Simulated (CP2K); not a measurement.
# PM6 run of InNH2F2 (SMILES [NH2][In]([F])[F])

Aim: the vertical ionisation energy of InNH2F2 at PM6, from 2 runs. 

The results are computed with CP2K 2026.2.

2 further runs of the same task are left out: 2 set aside as unsound or not needed. Runs told in other sessions of the task aren't counted.

**1. The system as given**

InNH2F2: 6 atoms, total charge 0, spin state singlet. SMILES: `[NH2][In]([F])[F]`. Geometry: relaxed at PBE0-D4/def2-TZVP.

Bond lengths: N1–In2 1.998 Å, In2–F3 1.935 Å, In2–F4 1.935 Å, N1–H5 1.011 Å, N1–H6 1.011 Å. Angles: N1–In2–F3 124.1°, N1–In2–F4 124.1°, F3–In2–F4 111.4°, In2–N1–H5 114.2°, In2–N1–H6 114.2°, H5–N1–H6 109.1°.

**2. A single-point energy at PM6**

Input file molecule.xyz:

```xyz
6

N     -0.259900     1.155100    -0.280600
In     0.271400    -0.745700     0.029100
F      1.862900    -1.284900     0.989000
F     -0.617400    -2.265700    -0.773500
H      0.031700     1.791300     0.449400
H     -1.246600     1.285900    -0.459500
```

Input file job.inp:

```
&GLOBAL
    PROJECT job
    RUN_TYPE ENERGY
    PRINT_LEVEL MEDIUM
&END GLOBAL

&FORCE_EVAL
    METHOD Quickstep
    &DFT
        &QS
            METHOD PM6
            EPS_DEFAULT 1.0E-10
            &SE
                &COULOMB
                    CUTOFF [angstrom] 50
                    RC_RANGE [angstrom] 0
                &END COULOMB
                &EXCHANGE
                    CUTOFF [angstrom] 50
                    RC_RANGE [angstrom] 0
                &END EXCHANGE
            &END SE
        &END QS
        &POISSON
            PERIODIC NONE
            POISSON_SOLVER ANALYTIC
        &END POISSON
        &SCF
            SCF_GUESS ATOMIC
            EPS_SCF 1.0E-07
            MAX_SCF 100
            ADDED_MOS 4
            &DIAGONALIZATION
                ALGORITHM STANDARD
            &END DIAGONALIZATION
            &MIXING
                METHOD DIRECT_P_MIXING
                ALPHA 0.4
            &END MIXING
        &END SCF
        &PRINT
            &MOMENTS
                PERIODIC F
                REFERENCE COM
                MAX_MOMENT 1
            &END MOMENTS
            &MO ON
                ENERGIES T
                OCCUPATION_NUMBERS T
                NDIGITS 6
                &EACH
                    QS_SCF 0
                &END EACH
                ADD_LAST NUMERIC
            &END MO
            &HIRSHFELD OFF
            &END HIRSHFELD
        &END PRINT
    &END DFT
    &SUBSYS
        &CELL
            ABC 11.1 12.1 9.8
            PERIODIC NONE
        &END CELL
        &TOPOLOGY
            COORD_FILE_NAME molecule.xyz
            COORD_FILE_FORMAT XYZ
            &CENTER_COORDINATES
            &END CENTER_COORDINATES
        &END TOPOLOGY
    &END SUBSYS
&END FORCE_EVAL
```

The run is started by

```
$ OMP_NUM_THREADS=1 cp2k.psmp -i job.inp -o job.out
```

Standard output:

```text
CP2K| version string:                                       CP2K version 2026.2
[...]
 GLOBAL| Method name                                                        CP2K
[...]
 GLOBAL| Run type                                                         ENERGY
[...]
                             - Atoms:                                          6
[...]
                             - Spherical basis functions:                     18
[...]
 Number of electrons:                                                         24
[...]
     1 P_Mix/Diag. 0.40E+00    0.0     0.85627481       -40.4504057996 -4.05E+01
[...]
    22 DIIS/Diag.  0.95E-07    0.0     0.00000010       -44.2612991474 -1.78E-13
  *** SCF run converged in    22 steps ***
  Core-core repulsion energy [eV]:                           1089.30559503613995
  Core Hamiltonian energy [eV]:                             -2034.16793329009533
  Two-electron integral energy [eV]:                         -519.09772567222467
  Electronic energy [eV]:                                   -2293.71679612620756
  Total energy [eV]:                                        -1204.41120109006761
  Atomic reference energy [eV]:                              1199.93925322593418
  Heat of formation [kcal/mol]:                              -103.12557579323230
[...]
 SE_DIPOLE| Moment [Debye]          1.95564564      -2.78529380      -1.20025015
 SE_DIPOLE| Derivative [a.u.]       0.00000000       0.00000000       0.00000000
 ENERGY| Total FORCE_EVAL ( QS ) energy [hartree]            -44.261299147410966
[...]
```

Run time: 0.22 s. Hardware: 1 thread of Arm Neoverse V2, shared host.

**3. The doublet cation**

molecule.xyz is that of step 2.

Input file gas.inp:

```
&FORCE_EVAL
   METHOD QUICKSTEP
   &DFT
      CHARGE 1
      MULTIPLICITY 2
      UKS T
      &QS
         METHOD PM6
         EPS_DEFAULT 1.0E-10
         &SE
            &COULOMB
               CUTOFF [angstrom] 50
               RC_RANGE [angstrom] 0
            &END COULOMB
            &EXCHANGE
               CUTOFF [angstrom] 50
               RC_RANGE [angstrom] 0
            &END EXCHANGE
         &END SE
      &END QS
      &POISSON
         PERIODIC NONE
         POISSON_SOLVER ANALYTIC
      &END POISSON
      &SCF
         SCF_GUESS ATOMIC
         EPS_SCF 1.0E-07
         MAX_SCF 100
         ADDED_MOS 4
         &DIAGONALIZATION
            ALGORITHM STANDARD
         &END DIAGONALIZATION
         &MIXING
            METHOD DIRECT_P_MIXING
            ALPHA 0.4
         &END MIXING
      &END SCF
      &PRINT
         &MOMENTS
            PERIODIC F
            REFERENCE COM
            MAX_MOMENT 1
         &END MOMENTS
         &MO ON
            ENERGIES T
            OCCUPATION_NUMBERS T
            NDIGITS 6
            &EACH
               QS_SCF 0
            &END EACH
            ADD_LAST NUMERIC
         &END MO
         &HIRSHFELD OFF
         &END HIRSHFELD
      &END PRINT
   &END DFT
   &SUBSYS
      &CELL
         ABC 11.1 12.1 9.8
         PERIODIC NONE
      &END CELL
      &TOPOLOGY
         COORD_FILE_NAME molecule.xyz
         COORD_FILE_FORMAT XYZ
         &CENTER_COORDINATES
         &END CENTER_COORDINATES
      &END TOPOLOGY
   &END SUBSYS
&END FORCE_EVAL

&GLOBAL
   PROJECT gas
   RUN_TYPE ENERGY
   PRINT_LEVEL MEDIUM
&END GLOBAL
```

The run is started by

```
$ OMP_NUM_THREADS=1 cp2k.psmp -i gas.inp > gas.out 2>&1
```

Standard output:

```text
CP2K| version string:                                       CP2K version 2026.2
[...]
 GLOBAL| Method name                                                        CP2K
[...]
 GLOBAL| Run type                                                         ENERGY
[...]
                             - Atoms:                                          6
[...]
                             - Spherical basis functions:                     18
[...]
 Number of electrons:                                                         12
[...]
     1 P_Mix/Diag. 0.40E+00    0.0     0.42088934       -39.8559623792 -3.99E+01
[...]
    24 DIIS/Diag.  0.87E-07    0.0     0.00000005       -43.8889917716 -1.78E-13
  *** SCF run converged in    24 steps ***
  Core-core repulsion energy [eV]:                           1089.30559503613995
  Core Hamiltonian energy [eV]:                             -1970.95130749885084
  Two-electron integral energy [eV]:                         -625.26897942492167
  Electronic energy [eV]:                                   -2283.58579721131173
  Total energy [eV]:                                        -1194.28020217517178
  Atomic reference energy [eV]:                              1199.93925322593418
  Heat of formation [kcal/mol]:                               130.50082777882048
[...]
 SE_DIPOLE| Moment [Debye]          3.50581011      -9.11539697       0.13930106
 SE_DIPOLE| Derivative [a.u.]       0.00000000       0.00000000       0.00000000
 ENERGY| Total FORCE_EVAL ( QS ) energy [hartree]            -43.888991771633933
[...]
```

It took 0.24 s on 1 thread of Arm Neoverse V2, shared host.

**4. Outcome**

At PM6:

| quantity | value |
| --- | --- |
| singlet InNH2F2: total energy | -44.26130 Eh |
| singlet InNH2F2: dipole moment | 3.61 D |
| singlet InNH2F2: HOMO energy | -10.83 eV |
| singlet InNH2F2: LUMO energy | -0.76 eV |
| singlet InNH2F2: HOMO–LUMO gap | 10.08 eV |
| singlet InNH2F2: heat of formation | -103.1 kcal/mol |
| doublet cation: total energy | -43.88899 Eh |
| doublet cation: HOMO energy (highest over α and β) | -18.72 eV |
| doublet cation: LUMO energy (lowest over α and β) | -9.53 eV |
| doublet cation: heat of formation | 130.5 kcal/mol |
| vertical ionisation energy (to the doublet cation) | 10.131 eV |

The vertical ionisation energy comes to 10.13 eV (234 kcal/mol).
